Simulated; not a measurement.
**Al4CoRu3: a closer look at a trial structure**

Aim: for this structure of Al4CoRu3, compute bands, density of states and charges, tighten the relaxation, compute its phonons and fit an equation of state.

Computed with an electronic-structure code (DFT PBE, scalar-relativistic, plane waves, PAW, unless a step's input says otherwise).

3 further runs of the same task are left out: 3 that didn't finish.

### Step 1. The starting structure

Symmetry: P4/mmm, No. 123, tetragonal system. The conventional cell has a = 4.199 Å, b = 4.199 Å, c = 5.953 Å, α = 90.00°, β = 90.00°, γ = 90.00°. Around Al (site symmetry 2mm) lie 2 Co at 2.56 Å and 6 Ru at 2.56 to 2.59 Å and 6 Al at 2.93 to 3.02 Å. Co (site symmetry 4/mmm) is surrounded by 8 Al at 2.56 Å. Ru (site symmetry 4/mmm) has 8 Al at 2.59 Å and 4 Ru at 2.97 Å as nearest neighbours. Ru (site symmetry 4/mmm) is surrounded by 8 Al at 2.59 Å and 6 Ru at 2.97 to 2.98 Å. Around Ru (site symmetry 4/mmm) lie 8 Al at 2.56 Å.

Structure file:

```cif
data_structure
_symmetry_space_group_name_H-M 'P 1'
_symmetry_Int_Tables_number 1
_cell_length_a 4.1994
_cell_length_b 4.1994
_cell_length_c 5.9532
_cell_angle_alpha 90.000
_cell_angle_beta 90.000
_cell_angle_gamma 90.000
_cell_volume 104.98
loop_
_atom_site_label
_atom_site_type_symbol
_atom_site_fract_x
_atom_site_fract_y
_atom_site_fract_z
_atom_site_occupancy
Al1 Al 0.50000 0.00000 0.74599 1
Al2 Al 0.00000 0.50000 0.74599 1
Al3 Al 0.50000 0.00000 0.25401 1
Al4 Al 0.00000 0.50000 0.25401 1
Co1 Co 0.00000 0.00000 0.50000 1
Ru1 Ru 0.00000 0.00000 0.00000 1
Ru2 Ru 0.50000 0.50000 0.00000 1
Ru3 Ru 0.50000 0.50000 0.50000 1
```

It is the end of an earlier relaxation with the same method, from a generated guess; it is a trial structure. At a tolerance of 0.05 Å it has space group P4/mmm (No. 123); it has 13.12 Å³/atom, an uncorrected energy of -0.63 eV/atom over the elements.

### Step 2. Static run: bands, density of states and charges

input.yaml reads:

```yaml
crystal:
  lattice:
    - [4.1993544371, 0.0, 0.0]
    - [0.0, 4.1993544371, 0.0]
    - [0.0, 0.0, 5.9531693541]
  atoms:
    - { symbol: Al, position: [0.5, 0.0, 0.7459895274] }
    - { symbol: Al, position: [0.0, 0.5, 0.7459895274] }
    - { symbol: Al, position: [0.5, 0.0, 0.2540104726] }
    - { symbol: Al, position: [0.0, 0.5, 0.2540104726] }
    - { symbol: Co, position: [0.0, 0.0, 0.5] }
    - { symbol: Ru, position: [0.0, 0.0, 0.0] }
    - { symbol: Ru, position: [0.5, 0.5, 0.0] }
    - { symbol: Ru, position: [0.5, 0.5, 0.5] }
basis:
  ecutwfc: 420
kpoints:
  mp_grid: { grid: [10, 10, 6] }
  band_path:
    path:
      - [[0.0, 0.0, 0.0], [0.0, 0.5, 0.0], [0.5, 0.5, 0.0], [0.0, 0.0, 0.0], [0.0, 0.0, 0.5], [0.0, 0.5, 0.5], [0.5, 0.5, 0.5], [0.0, 0.0, 0.5]]
      - [[0.0, 0.5, 0.0], [0.0, 0.5, 0.5]]
      - [[0.5, 0.5, 0.0], [0.5, 0.5, 0.5]]
    npoints: 14
hamiltonian:
  xc: pbe
scf:
  occupations: { method: gaussian, width: 0.1 }
  n_extra_bands: 20
output:
  forces: true
  stress: true
  eigenvalues: true
  populations: true
  dos: { projected: true, de: 0.02, nscf_kmesh: { grid: [12, 12, 8] } }
  bader: true
  write_density: true
  write_potential: true
  elf: true
  volumetric_format: npy
```

Launch:

```bash
> dft run input.yaml --threads 1 --pin off --max-ram 2560MiB --backend cpu --events-out ev --progress --plain --runs-dir out
```

The program printed:

```text
Warning: RAYON_NUM_THREADS=1 ignored (pool sized by the plan → 1); use --threads N
scf.n_extra_bands = 20 over 39 filled bands (N_el = 77.0): the run solves 59 bands
Engine: dft, x86_64-unknown-linux-gnu
Pseudopotentials: kind: paw
Pseudopotential: Al, paw, valence charge 3, recommended cutoff 420 eV (normal), Al.paw
Pseudopotential: Co, paw, valence charge 17, recommended cutoff 420 eV (normal), Co.paw
Pseudopotential: Ru, paw, valence charge 16, recommended cutoff 420 eV (normal), Ru.paw
Functional definition: PBE
  parameter kappa = 0.804
  parameter beta = 0.06672455060314922
  exchange = pbe_x(kappa = kappa, mu = beta*pi^2/3)
  correlation = pbe_c(beta = beta)
Crystal: 8 atoms, lattice volume = 104.982 Å³
Basis set: ecut = 420 eV, 1999 PW (Γ), exchange–correlation on 60×60×80 points (8 copies of the dense FFT grid, shifted against one another)
Bands: 59, of which v1, the nominal top of the filled ones, is band 39 counted from 1 (38 counted from 0)
Symmetry: 16 space group operations
Space group: P4/mmm (ITA 123), of the structure as read, at distance tolerance 4.7e-5 Å
k-points: 84 of 600
Non-local potential: Al, projectors of the file, l = 0: 2, l = 1: 2, l = 2: 1
Non-local potential: Co, projectors of the file, l = 0: 3, l = 1: 2, l = 2: 3, l = 3: 1
Non-local potential: Ru, projectors of the file, l = 0: 3, l = 1: 2, l = 2: 2, l = 3: 1
PAW form: soft (Blöchl's): semilocal exchange-correlation on the pseudo side does not see the compensation charge
PAW one-centre angular grid: Al, 110 points (default); XC on 64 Gauss nodes
PAW one-centre angular grid: Co, 590 points (default); XC on 64 Gauss nodes
PAW one-centre angular grid: Ru, 590 points (default); XC on 64 Gauss nodes
Initial density: superposition of atomic densities (neutral atoms: chi_scale 0, normalization atom), corrected by the library's trained network
Initial wavefunctions: pseudopotential atomic-orbital guess
Functional: x = pbe(κ = 0.804, μ = 0.2195149727645171), c = pbe(β = 0.06672455060314922)
SCF iter   1: F=—  HF=-24917.268990 eV  |F-HF|=—  |Δ(HF+E_count)|=         —  Δρ=4.52e-3  dr2=2.55e-2  ethr=1.77e-3  ⟨swp⟩=5.4  Hψ=19704  notcnv=0  defer=467
preconditioner: auto → Kerker (q_TF=auto, 2.591 Å⁻¹)  [metal: Δε(μ)=0.004 eV  Ē_g=9.373 eV  σ=0.100 eV  W_gap=0.02  n_scr=36 (ndim 8)  ℏωp=24.3 eV  f_vac=0.000  D(μ)=5.84/eV (n_scr^D=58)]
SCF iter   2: F=—  HF=-24917.265773 eV  |F-HF|=—  |Δ(HF+E_count)|=   3.22e-3  Δρ=2.10e-3  dr2=8.19e-3  ethr=3.31e-5  ⟨swp⟩=1.1  Hψ=5722  notcnv=0  defer=535
SCF iter   3: F=—  HF=-24917.264804 eV  |F-HF|=—  |Δ(HF+E_count)|=   9.69e-4  Δρ=6.69e-4  dr2=8.20e-4  ethr=1.06e-5  ⟨swp⟩=2.4  Hψ=6221  notcnv=0  defer=535
SCF iter   4: F=—  HF=-24917.264752 eV  |F-HF|=—  |Δ(HF+E_count)|=   5.19e-5  Δρ=1.56e-4  dr2=1.03e-4  ethr=1.07e-6  ⟨swp⟩=1.2  Hψ=3746  notcnv=0  defer=535
SCF iter   5: F=—  HF=-24917.264739 eV  |F-HF|=—  |Δ(HF+E_count)|=   1.29e-5  Δρ=6.03e-5  dr2=1.06e-5  ethr=1.34e-7  ⟨swp⟩=1.4  Hψ=4011  notcnv=0  defer=535
SCF iter   6: F=—  HF=-24917.264989 eV  |F-HF|=—  |Δ(HF+E_count)|=   2.50e-4  Δρ=1.98e-5  dr2=4.06e-7  ethr=1.38e-8  ⟨swp⟩=2.1  Hψ=5023  notcnv=0  defer=535
SCF iter   7: F=-24917.264989 eV  HF=-24917.264989 eV  |F-HF|=1.80e-8  |Δ(HF+E_count)|=   4.97e-8  Δρ=4.30e-6  dr2=2.23e-8  ethr=1.30e-10  ⟨swp⟩=15.0  Hψ=35728  notcnv=0
SCF 1 converged in 7 iterations: F = -24917.264989 eV  dr2 = 2.23e-8
NSCF: frozen V_eff on 129 k-points
NSCF: frozen V_eff on 140 k-points
SCF converged after 7 iterations
Free energy (F): -24917.264989 eV
Harris-Foulkes:  -24917.264989 eV  (|F-HF|=1.80e-8)
Internal energy: -24917.236504 eV  (E = F + TS)
E sigma→0 (E₀):  -24917.250747 eV
Entropy (-TS):   -0.028485 eV (-3.561 meV/atom)
Fermi energy:    15.397269 eV
--- Per-component energies (eV) ---
  E_band       = -654.654366
  E_kinetic    = 2110.718451
  E_local      = -9173.248079  (includes V_loc(G=0)·N_el)
  E_nonlocal   = 1530.879471
  E_hartree    = 3551.062419
  E_xc         = -896.514720
  E_vxc        = -1047.775099  (∫ρ·V_xc dr)
  E_paw        = -13772.646634  (= ΣΔE_a)
  E_vpaw       = -1177.350363  (= ΣTr[D̂ρ^β])
  E_aug_tail   = -0.000427  (compensation charges beyond the density's cutoff)
  E_ewald      = -8267.486984
  E_smearing   = -0.028485  (= −TS)
  E_closure    = -0.000000  (closes the sum)
  Σ components = -24917.264989   (vs F -24917.264989, Δ=0.00e0)
--- Forces (eV/Å), atoms counted from 1 ---
  atom   1  Al     0.00000000     0.00000000    -0.00187985
  atom   2  Al    -0.00000000     0.00000000    -0.00187985
  atom   3  Al    -0.00000000     0.00000000     0.00187985
  atom   4  Al     0.00000000     0.00000000     0.00187985
  atom   5  Co     0.00000000    -0.00000000     0.00000000
  atom   6  Ru    -0.00000000    -0.00000000     0.00000000
  atom   7  Ru    -0.00000000    -0.00000000    -0.00000000
  atom   8  Ru     0.00000000    -0.00000000    -0.00000000
  max |Σ_I F_I| component: 1.73e-18 eV/Å
--- Stress (GPa, compression-positive) ---
       -0.002003      -0.000000      -0.000000
       -0.000000      -0.002003       0.000000
       -0.000000       0.000000       0.007243
  P = ⅓ Tr σ = 0.0011 GPa (0.011 kbar)
--- Band table (eV; the first three rows and the last of 84) ---
  k-point 0: bands = ["-78.8054", "-56.3873", "-56.3658", "-56.3263", "-42.1412", "-42.0998", "-42.0998", "-26.5285", "-26.5059", "-26.5059", "-26.4567", "-26.4567", "-26.4226", "-26.3093", "-26.3093", "-26.3009", "5.5768", "9.5106", "9.6043", "9.7219", "11.0244", "11.0244", "11.1225", "11.9404", "12.0368", "12.7768", "13.0485", "13.8178", "13.8178", "13.9111", "13.9111", "14.3396", "14.3396", "15.2480", "15.4034", "15.4034", "15.8082", "16.0584", "16.2208", "17.0873", "17.4661", "18.2570", "19.0952", "19.1292", "19.1292", "20.0265", "20.8639", "21.4676", "21.5435", "21.5435", "23.0452", "23.0452", "23.0692", "23.5193", "25.8967", "25.9851", "26.3379", "26.3379", "26.3491"]
  k-point 1: bands = ["-78.8055", "-56.3869", "-56.3660", "-56.3265", "-42.1412", "-42.0998", "-42.0998", "-26.5151", "-26.5055", "-26.5055", "-26.4570", "-26.4570", "-26.4230", "-26.3145", "-26.3094", "-26.3094", "5.7073", "8.5367", "9.6703", "10.6634", "11.0065", "11.1121", "11.1121", "12.0230", "12.0674", "12.9137", "13.0050", "13.1819", "13.1819", "14.0667", "14.0667", "14.9660", "14.9660", "15.2511", "15.2860", "15.2860", "15.8038", "15.9034", "16.0574", "17.0869", "17.2849", "18.4971", "18.7703", "18.7703", "19.2204", "20.1365", "20.8086", "20.8249", "21.7137", "21.7137", "23.2398", "23.4691", "23.5421", "23.5421", "25.5579", "25.5579", "25.7028", "25.7560", "26.5029"]
  k-point 2: bands = ["-78.8055", "-56.3860", "-56.3665", "-56.3269", "-42.1412", "-42.0998", "-42.0998", "-26.5048", "-26.5048", "-26.4795", "-26.4576", "-26.4576", "-26.4250", "-26.3490", "-26.3095", "-26.3095", "6.0911", "7.5549", "9.8446", "10.7372", "11.3603", "11.3603", "11.4739", "12.1383", "12.1792", "12.5098", "12.5098", "12.9084", "13.3439", "14.2769", "14.2769", "14.9508", "14.9508", "15.0312", "15.2577", "15.7950", "15.9218", "15.9218", "16.0553", "17.0863", "17.3760", "17.9407", "17.9407", "19.0935", "19.2901", "19.4277", "20.5063", "20.6051", "22.3086", "22.3086", "23.2990", "23.6979", "24.2206", "24.2206", "24.8086", "24.8086", "24.9206", "25.1975", "27.2156"]
  k-point 83: bands = ["-78.8055", "-56.3854", "-56.3570", "-56.3365", "-42.1411", "-42.1000", "-42.1000", "-26.5310", "-26.5310", "-26.4618", "-26.4618", "-26.4432", "-26.4226", "-26.3852", "-26.2903", "-26.2903", "9.4536", "9.4536", "10.0093", "10.0093", "10.2562", "10.6265", "10.7568", "11.1837", "13.0937", "13.2306", "13.4397", "13.5280", "13.5280", "13.8379", "13.9119", "13.9646", "13.9646", "14.0622", "14.0653", "14.3801", "14.8191", "14.8191", "14.9993", "14.9993", "16.3453", "16.7453", "17.5925", "17.6705", "21.5777", "21.7396", "21.7396", "22.5089", "22.5803", "22.8801", "22.8801", "23.0832", "26.0912", "26.8215", "26.8215", "27.0778", "27.0778", "27.1938", "27.2324"]
--- Löwdin populations: 8 sites ---
  site symbol       q [e]
     0     Al      2.9485
     1     Al      2.9485
     2     Al      2.9485
     3     Al      2.9485
     4     Co     16.5366
     5     Ru     16.0629
     6     Ru     16.0356
     7     Ru     16.1166
  spilling = 0.005900 (of n_electrons = 77.000000)
--- Bader charges: 8 sites ---
  site symbol  charge [e]  shift [e]
     0     Al      1.8797     0.0003
     1     Al      1.8797     0.0003
     2     Al      1.8797     0.0003
     3     Al      1.8797     0.0003
     4     Co     -1.1697     0.0016
     5     Ru     -2.0501     0.0001
     6     Ru     -1.9191     0.0001
     7     Ru     -2.3798     0.0003
  estimated error of the sums over rays = 9.0e-4 e
```

Run time: 2 min. Hardware: 1 thread of Intel Xeon 6975P-C (Granite Rapids), shared host; peak memory 0.83 GiB.

By site:

| atom | Löwdin electrons | Bader charge (e) | Bader volume (Å³) |
| --- | --- | --- | --- |
| Al1 | 2.95 | +1.88 | 5.7 |
| Al2 | 2.95 | +1.88 | 5.7 |
| Al3 | 2.95 | +1.88 | 5.7 |
| Al4 | 2.95 | +1.88 | 5.7 |
| Co5 | 16.54 | -1.17 | 16.2 |
| Ru6 | 16.06 | -2.05 | 21.9 |
| Ru7 | 16.04 | -1.92 | 21.1 |
| Ru8 | 16.12 | -2.38 | 23.0 |

The Löwdin counts miss 0.45 of the 77 electrons, which the atomic orbitals do not span, so they are no charges.

From bands.tsv, the levels nearest the Fermi level at the path's corners, in eV from the Fermi level:

| point | band 35 | band 36 | band 37 | band 38 | band 39 | band 40 | band 41 | band 42 |
| --- | --- | --- | --- | --- | --- | --- | --- | --- |
| Γ | 0.01 | 0.01 | 0.41 | 0.66 | 0.82 | 1.69 | 2.07 | 2.86 |
| X | -0.80 | -0.76 | -0.60 | -0.53 | 0.43 | 0.49 | 1.27 | 2.46 |
| M | -1.17 | -1.04 | -1.04 | -0.95 | 0.21 | 0.21 | 0.71 | 0.93 |
| Γ | 0.01 | 0.01 | 0.41 | 0.66 | 0.82 | 1.69 | 2.07 | 2.86 |
| Z | -0.14 | 0.39 | 0.66 | 1.35 | 1.35 | 1.69 | 1.72 | 1.72 |
| R | -1.26 | -1.24 | -1.08 | -1.06 | -1.03 | -0.99 | 3.57 | 4.30 |
| A | -1.33 | -1.02 | -0.58 | -0.58 | -0.40 | -0.40 | 0.95 | 1.35 |
| Z | -0.14 | 0.39 | 0.66 | 1.35 | 1.35 | 1.69 | 1.72 | 1.72 |
| X | -0.80 | -0.76 | -0.60 | -0.53 | 0.43 | 0.49 | 1.27 | 2.46 |
| R | -1.26 | -1.24 | -1.08 | -1.06 | -1.03 | -0.99 | 3.57 | 4.30 |
| M | -1.17 | -1.04 | -1.04 | -0.95 | 0.21 | 0.21 | 0.71 | 0.93 |
| A | -1.33 | -1.02 | -0.58 | -0.58 | -0.40 | -0.40 | 0.95 | 1.35 |

States per cell in windows of 1 eV, from dos.tsv and pdos.tsv (zero at the Fermi level):

| from | to | total | Al 3s | Al 3p | Co 3d | Ru 4d |
| --- | --- | --- | --- | --- | --- | --- |
| -8 | -7 | 1.24 | 0.40 | 0.42 | 0.01 | 0.07 |
| -7 | -6 | 2.02 | 0.68 | 0.64 | 0.03 | 0.34 |
| -6 | -5 | 3.54 | 1.08 | 0.76 | 0.15 | 1.37 |
| -5 | -4 | 2.41 | 0.28 | 0.79 | 0.10 | 1.06 |
| -4 | -3 | 7.06 | 0.24 | 1.88 | 0.43 | 4.15 |
| -3 | -2 | 6.40 | 0.04 | 1.32 | 0.98 | 3.91 |
| -2 | -1 | 9.12 | 0.06 | 1.05 | 2.25 | 5.47 |
| -1 | 0 | 12.11 | 0.06 | 0.90 | 4.16 | 6.60 |
| 0 | 1 | 2.57 | 0.03 | 0.42 | 0.54 | 1.41 |
| 1 | 2 | 2.69 | 0.06 | 0.70 | 0.57 | 1.12 |
| 2 | 3 | 3.46 | 0.21 | 1.14 | 0.24 | 1.58 |
| 3 | 4 | 1.90 | 0.33 | 0.79 | 0.08 | 0.46 |
| 4 | 5 | 2.21 | 0.68 | 0.51 | 0.08 | 0.29 |
| 5 | 6 | 4.27 | 1.27 | 1.05 | 0.12 | 0.57 |

Below -8 eV lie 33 or so more states.

Density in a lattice plane of the grid's cell (edges 4.20 and 5.95 Å, at 0.000 of the third edge), which holds Al and Co and Ru.

Ten even steps from ' ' (0.06 e/Å³) to '@' (56.94 e/Å³):
```
....                          ..
                                
                                
                                
                                
                                
                                
                                
==::                          ::
@@++..                      ..++
==::                          ::
                                
                                
                                
                                
                                
                                
                                
....                          ..
......                      ....
```
Columns run along the first of these edges and rows up along the second, over one cell in 16 and 20 even steps from the bottom left corner. Atoms in the plane (fractional): Al at (0.50, 0.75), Al at (0.50, 0.25), Co at (0.00, 0.50), Ru at (0.00, 0.00).

ELF in the same plane.

Values, 12 rows by 8 columns:
```
0.61 0.59 0.32 0.46 0.41 0.46 0.32 0.59
0.21 0.25 0.45 0.28 0.02 0.28 0.45 0.25
0.35 0.39 0.48 0.04 0.13 0.04 0.48 0.39
0.13 0.22 0.45 0.20 0.01 0.20 0.45 0.22
0.59 0.31 0.28 0.47 0.43 0.47 0.28 0.31
0.98 0.57 0.19 0.42 0.47 0.42 0.19 0.57
0.59 0.31 0.28 0.47 0.43 0.47 0.28 0.31
0.13 0.22 0.45 0.20 0.01 0.20 0.45 0.22
0.35 0.39 0.48 0.04 0.13 0.04 0.48 0.39
0.21 0.25 0.45 0.28 0.02 0.28 0.45 0.25
0.61 0.59 0.32 0.46 0.41 0.46 0.32 0.59
0.14 0.66 0.28 0.37 0.40 0.37 0.28 0.66
```
Columns run along the first of these edges and rows up along the second, over one cell in 8 and 12 even steps from the bottom left corner. Atoms in the plane (fractional): Al at (0.50, 0.75), Al at (0.50, 0.25), Co at (0.00, 0.50), Ru at (0.00, 0.00).

Both are smooth fields of the valence electrons: close to the nuclei they are not physical.

Maxima of ELF outside the ion cores: 0.51 on the Al–Ru line, 1.0 Å from Al; 0.51 beside Al, off the lines to its neighbours, 1.0 Å from Al.

(Continued in part 2 of 4.)
